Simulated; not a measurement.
# Cu27CO2 slab, Cu27 slab: relaxing the atoms and nudged elastic band, part 3 of 3

Aim: for Cu27CO2 slab, Cu27 slab, 4 runs in a chain (relaxing the atoms and nudged elastic band).

DFT PBE, scalar-relativistic, plane waves, PAW. The steps go on from the part before.

## Step 5: Nudged elastic band: Cu27CO2 slab

It takes the final geometry of step 3.

The input, input.yaml:

```yaml
crystal:
  lattice:
    - [7.668573042, 0.0, 0.0]
    - [0.0, 7.668573042, 0.0]
    - [0.0, 0.0, 20.615]
  atoms:
    - { symbol: Cu, position: [0.0, 0.0, 0.4123211254] }
    - { symbol: Cu, position: [0.3333333333, 0.0, 0.4123211254] }
    - { symbol: Cu, position: [0.6666666667, 0.0, 0.4123211254] }
    - { symbol: Cu, position: [0.0, 0.3333333333, 0.4123211254] }
    - { symbol: Cu, position: [0.3333333333, 0.3333333333, 0.4123211254] }
    - { symbol: Cu, position: [0.6666666667, 0.3333333333, 0.4123211254] }
    - { symbol: Cu, position: [0.0, 0.6666666667, 0.4123211254] }
    - { symbol: Cu, position: [0.3333333333, 0.6666666667, 0.4123211254] }
    - { symbol: Cu, position: [0.6666666667, 0.6666666667, 0.4123211254] }
    - { symbol: Cu, position: [0.1669940425, 0.170548402, 0.4991203625] }
    - { symbol: Cu, position: [0.4996726241, 0.170548402, 0.4991203625] }
    - { symbol: Cu, position: [0.8333333333, 0.1678092731, 0.4978842002] }
    - { symbol: Cu, position: [0.1669508689, 0.498476683, 0.4986722592] }
    - { symbol: Cu, position: [0.4997157978, 0.498476683, 0.4986722592] }
    - { symbol: Cu, position: [0.8333333333, 0.5001428937, 0.4944460449] }
    - { symbol: Cu, position: [0.1647871406, 0.8307167085, 0.4982104112] }
    - { symbol: Cu, position: [0.501879526, 0.8307167085, 0.4982104112] }
    - { symbol: Cu, position: [0.8333333333, 0.8329994886, 0.497776578] }
    - { symbol: Cu, position: [0.0011066157, 0.0006361215, 0.5820054809] }
    - { symbol: Cu, position: [0.3333333333, -0.0040564739, 0.5845102685] }
    - { symbol: Cu, position: [0.665560051, 0.0006361215, 0.5820054809] }
    - { symbol: Cu, position: [-0.0012311707, 0.3311040448, 0.5871560581] }
    - { symbol: Cu, position: [0.3333333333, 0.3293765476, 0.5891317961] }
    - { symbol: Cu, position: [0.6678978374, 0.3311040448, 0.5871560581] }
    - { symbol: Cu, position: [0.0013185043, 0.6697378748, 0.5865115728] }
    - { symbol: Cu, position: [0.3333333333, 0.6689559853, 0.5829156307] }
    - { symbol: Cu, position: [0.6653481623, 0.6697378748, 0.5865115728] }
    - { symbol: C, position: [0.3333333333, 0.3674297689, 0.6772716054] }
    - { symbol: O, position: [0.3333333333, 0.3870038996, 0.7324997534] }
    - { symbol: O, position: [0.8333333333, 0.502581004, 0.6269988965] }
scf:
  occupations: { method: gaussian, width: 0.1 }
output:
  forces: true
hamiltonian:
  xc: pbe
kpoints:
  mp_grid: { grid: [3, 3, 1] }
efield:
  axis: 3
  dipole_correction: true
neb:
  images: 7
  f_tol: 0.05
  max_iterations: 70
  order_check: false
  initial_path: idpp
  constraints: [{ sites: [0, 1, 2, 3, 4, 5, 6, 7, 8] }]
  final_atoms:
    - { symbol: Cu, position: [0.0, 0.0, 0.4123211254] }
    - { symbol: Cu, position: [0.3333333333, 0.0, 0.4123211254] }
    - { symbol: Cu, position: [0.6666666667, 0.0, 0.4123211254] }
    - { symbol: Cu, position: [0.0, 0.3333333333, 0.4123211254] }
    - { symbol: Cu, position: [0.3333333333, 0.3333333333, 0.4123211254] }
    - { symbol: Cu, position: [0.6666666667, 0.3333333333, 0.4123211254] }
    - { symbol: Cu, position: [0.0, 0.6666666667, 0.4123211254] }
    - { symbol: Cu, position: [0.3333333333, 0.6666666667, 0.4123211254] }
    - { symbol: Cu, position: [0.6666666667, 0.6666666667, 0.4123211254] }
    - { symbol: Cu, position: [0.1667315104, 0.1666811949, 0.4983710591] }
    - { symbol: Cu, position: [0.4999302427, 0.1666017314, 0.4983221944] }
    - { symbol: Cu, position: [0.8333732711, 0.1666326986, 0.4983137488] }
    - { symbol: Cu, position: [0.166659159, 0.4999325737, 0.498349578] }
    - { symbol: Cu, position: [0.5000032082, 0.500008184, 0.4983284642] }
    - { symbol: Cu, position: [0.8333479827, 0.5000788969, 0.4983337715] }
    - { symbol: Cu, position: [0.1666830172, 0.8333434972, 0.49834047] }
    - { symbol: Cu, position: [0.5000553556, 0.833308643, 0.4983447631] }
    - { symbol: Cu, position: [0.833245001, 0.8332448737, 0.4983762105] }
    - { symbol: Cu, position: [-3.21147e-05, -1.98043e-05, 0.5843310522] }
    - { symbol: Cu, position: [0.3334110666, -0.0001227555, 0.5843781421] }
    - { symbol: Cu, position: [0.6666387691, 6.09152e-05, 0.5843675009] }
    - { symbol: Cu, position: [-6.87131e-05, 0.3333273174, 0.584343064] }
    - { symbol: Cu, position: [0.3334930008, 0.3333684045, 0.5844321852] }
    - { symbol: Cu, position: [0.6666809716, 0.3332510424, 0.5842302461] }
    - { symbol: Cu, position: [5.73072e-05, 0.6666746762, 0.5843512847] }
    - { symbol: Cu, position: [0.3333627794, 0.6666066534, 0.5843301147] }
    - { symbol: Cu, position: [0.6665077138, 0.6665314551, 0.5844867638] }
    - { symbol: C, position: [0.4969918239, 0.4192702929, 0.7681429235] }
    - { symbol: O, position: [0.3742187033, 0.3288307102, 0.7650187526] }
    - { symbol: O, position: [0.6197372775, 0.5096749705, 0.7713297699] }
```

Run with:

```console
$ dft run input.yaml --threads 8 --pin off --max-ram 18432MiB --backend cpu --events-out ev --progress --plain --runs-dir out
```

What it wrote (excerpt; [...] marks lines left out):

```text
Warning: neb: disabling space-group detection — the band's intermediate images generally break the endpoint symmetry, so no spatial operation reduces the k-mesh or symmetrises the density, except that a semilocal band can use its path's symmetry ahead of convergence; time reversal is [...]
Warning: RAYON_NUM_THREADS=8 ignored (pool sized by the plan → 8); use --threads N
[...]
Pseudopotentials: kind: paw
Pseudopotential: Cu, paw, valence charge 19, recommended cutoff 420 eV (normal), Cu.paw
Pseudopotential: C, paw, valence charge 4, recommended cutoff 420 eV (normal), C.paw
Pseudopotential: O, paw, valence charge 6, recommended cutoff 420 eV (normal), O.paw
Functional definition: PBE
[...]
WARN: efield: at this solve's end the planar-averaged density reaches 3.70e-5 e/Å³ inside the ramp window [0.9933, 0.1903] (bound 1e-5 e/Å³), and -2.28e-5 e/Å³ on another of its planes; by the running means of the window's planes the mean density over a ramp is at most 1.37e-5 e/Å³, which [...]
NSCF: frozen V_eff on 5 k-points
NEB image 8
[...]
NSCF: frozen V_eff on 5 k-points
NEB end point (image 0): max|allowed force component| = 8.941e-3 eV/Å (the criterion of neb.relax_end_points is 1.000e-2)
NEB end point (image 8): max|allowed force component| = 1.810e-2 eV/Å (the criterion of neb.relax_end_points is 1.000e-2)
NEB image 1
[...]
NEB image 2
[...]
NEB image 3
[...]
[...]
```

## Step 6: The output, continued

Output, continued (excerpt; [...] marks lines left out):

```text
[...]
WARN: efield: at this solve's end the planar-averaged density reaches 3.81e-5 e/Å³ inside the ramp window [0.9933, 0.1903] (bound 1e-5 e/Å³), and -2.19e-5 e/Å³ on another of its planes; by the running means of the window's planes the mean density over a ramp is at most 1.35e-5 e/Å³, which [...]
NEB image 4
[...]
NEB image 5
[...]
NEB image 6
[...]
NEB image 7
[...]
    - { symbol: Cu, position: [0.6584814282177865, 0.34158068263146946, 0.5873604228289198] }
    - { symbol: Cu, position: [0.01069571230684459, 0.6678356131103766, 0.5821560885058094] }
    - { symbol: Cu, position: [0.3427044010542892, 0.6559076080319004, 0.5871750501510836] }
    - { symbol: Cu, position: [0.6827640171035837, 0.6855910196975781, 0.5888834538965331] }
    - { symbol: C, position: [0.37675459525599697, 0.40357828606300433, 0.6739541853513089] }
    - { symbol: O, position: [0.3612174302453712, 0.41385471449985983, 0.7302361565984642] }
    - { symbol: O, position: [0.5428683928801697, 0.5282715604464537, 0.6417535740674678] }
```

It took 70 min on 8 threads of AMD EPYC 9R45 (Zen 5), shared host; peak memory 13 GiB.

## Step 7: What the band shows

Images 0 and 8 are the ends. Energies count from image 0; the path length is the program's own measure over all atoms.

```tsv
image	path (Å)	energy (eV)	C28–O30 (Å)	O30 x y z (Å)	C28 x y z (Å)	band force (eV/Å)
0	0.000	0.0000	4.10	6.39 3.85 12.93	2.56 2.82 13.96	-
1	1.908	0.4475	4.24	5.76 3.73 13.11	1.95 2.09 13.99	0.041
2	3.817	0.3110	2.89	4.01 4.02 12.98	2.04 2.18 14.03	0.037
3*	5.725	0.7566	1.73	4.16 4.05 13.23	2.89 3.09 13.89	0.033
4	6.789	0.0545	1.33	4.56 3.85 13.60	3.26 3.63 13.72	0.016
5	7.853	-0.1449	1.18	4.64 3.86 14.21	3.51 3.66 14.47	0.007
6	8.916	-0.4654	1.17	4.73 3.89 14.99	3.59 3.67 15.09	0.015
7	9.980	-0.5179	1.17	4.76 4.22 15.65	3.69 3.74 15.64	0.001
8	11.043	-0.5198	1.17	4.75 3.91 15.90	3.81 3.22 15.84	-
```

The star marks the climbing image.

image, energy (eV) and a bar:
```
        0      0.000 ############
        1      0.447 #######################
        2      0.311 ####################
        3      0.757 ##############################
        4      0.054 #############
        5     -0.145 #########
        6     -0.465 #
        7     -0.518 
        8     -0.520
```

How the highest energy settled:

```tsv
iteration	highest image above image 0 (eV)	largest band force (eV/Å)
1	5.7395	6.155
5	3.3600	4.225
9	1.6008	2.177
13	1.0109	1.458
17	0.8760	0.280
21	0.8015	0.135
25	0.7764	0.067
29	0.7680	0.112
33	0.7946	0.332
37	0.7656	0.136
41	0.7627	0.054
45	0.7590	0.066
48	0.7566	0.041
```

Positions (Å) of images 0, 3, 8:

```xyz
30
Lattice="7.669 0.000 0.000 0.000 7.669 0.000 0.000 0.000 20.615" Properties=species:S:1:pos:R:3 pbc="T T T" image=0 dE=0.0000
Cu    0.000    0.000    8.500
Cu    2.556    0.000    8.500
Cu    5.112    0.000    8.500
Cu    0.000    2.556    8.500
Cu    2.556    2.556    8.500
Cu    5.112    2.556    8.500
Cu    0.000    5.112    8.500
Cu    2.556    5.112    8.500
Cu    5.112    5.112    8.500
Cu    1.281    1.308   10.289
Cu    3.832    1.308   10.289
Cu    6.390    1.287   10.264
Cu    1.280    3.823   10.280
Cu    3.832    3.823   10.280
Cu    6.390    3.835   10.193
Cu    1.264    6.370   10.271
Cu    3.849    6.370   10.271
Cu    6.390    6.388   10.262
Cu    0.008    0.005   11.998
Cu    2.556   -0.031   12.050
Cu    5.104    0.005   11.998
Cu   -0.009    2.539   12.104
Cu    2.556    2.526   12.145
Cu    5.122    2.539   12.104
Cu    0.010    5.136   12.091
Cu    2.556    5.130   12.017
Cu    5.102    5.136   12.091
C     2.556    2.818   13.962
O     2.556    2.968   15.100
O     6.390    3.854   12.926
30
Lattice="7.669 0.000 0.000 0.000 7.669 0.000 0.000 0.000 20.615" Properties=species:S:1:pos:R:3 pbc="T T T" image=3 dE=0.7566
Cu    0.000    0.000    8.500
Cu    2.556    0.000    8.500
Cu    5.112    0.000    8.500
Cu    0.000    2.556    8.500
Cu    2.556    2.556    8.500
Cu    5.112    2.556    8.500
Cu    0.000    5.112    8.500
Cu    2.556    5.112    8.500
Cu    5.112    5.112    8.500
Cu    1.267    1.265   10.257
Cu    3.797    1.305   10.284
Cu    6.355    1.326   10.268
Cu    1.305    3.801   10.278
Cu    3.832    3.829   10.222
Cu    6.374    3.866   10.273
Cu    1.323    6.354   10.268
Cu    3.863    6.371   10.272
Cu    6.393    6.397   10.266
Cu    0.005    0.007   12.022
Cu    2.563   -0.092   12.020
Cu    5.116    0.086   12.002
Cu   -0.082    2.564   12.015
Cu    2.375    2.374   12.193
Cu    5.050    2.619   12.108
Cu    0.082    5.121   12.001
Cu    2.628    5.030   12.105
Cu    5.236    5.258   12.140
C     2.889    3.095   13.894
O     2.770    3.174   15.054
O     4.163    4.051   13.230
30
Lattice="7.669 0.000 0.000 0.000 7.669 0.000 0.000 0.000 20.615" Properties=species:S:1:pos:R:3 pbc="T T T" image=8 dE=-0.5198
Cu    0.000    0.000    8.500
Cu    2.556    0.000    8.500
Cu    5.112    0.000    8.500
Cu    0.000    2.556    8.500
Cu    2.556    2.556    8.500
Cu    5.112    2.556    8.500
Cu    0.000    5.112    8.500
Cu    2.556    5.112    8.500
Cu    5.112    5.112    8.500
Cu    1.279    1.278   10.274
Cu    3.834    1.278   10.273
Cu    6.391    1.278   10.273
Cu    1.278    3.834   10.273
Cu    3.834    3.834   10.273
Cu    6.391    3.835   10.273
Cu    1.278    6.391   10.273
Cu    3.835    6.390   10.273
Cu    6.390    6.390   10.274
Cu    0.000    0.000   12.046
Cu    2.557   -0.001   12.047
Cu    5.112    0.000   12.047
Cu   -0.001    2.556   12.046
Cu    2.557    2.556   12.048
Cu    5.112    2.556   12.044
Cu    0.000    5.112   12.046
Cu    2.556    5.112   12.046
Cu    5.111    5.111   12.049
C     3.811    3.215   15.835
O     2.870    2.522   15.771
O     4.753    3.908   15.901
```

## Step 8: The runs side by side

The summary covers parts 1 to 3.

| step | system | energy above the lowest (eV) | gap on the mesh (eV) | time |
| --- | --- | --- | --- | --- |
| 2 | Cu27CO2 slab | 0.000 | 0.00 | 3.5 min |
| 3 | Cu27CO2 slab | 0.512 | n/a | 67 s |
| 4 | Cu27 slab | n/a | n/a | 18 s |

Energies compare only among runs of one formula, size, charge, level and basis; each such set counts from its lowest member.

```
                    quantity                  value
            barrier forwards                0.76 eV
           barrier backwards                1.28 eV
second end relative to first              -0.520 eV
               highest image  3 of 0 to 8, climbing
             band iterations                     48
```

What this shows: Along this path the system climbs 0.76 eV from the first end (29 kT at 300 K). Going back costs 1.28 eV, since the second end is 0.52 eV below the first. Image 2 sits in a dip between two rises: the path passes through another minimum, and each half would need a band of its own. The final runs have no spin polarisation, so no magnetic state was tried and one may lie lower.
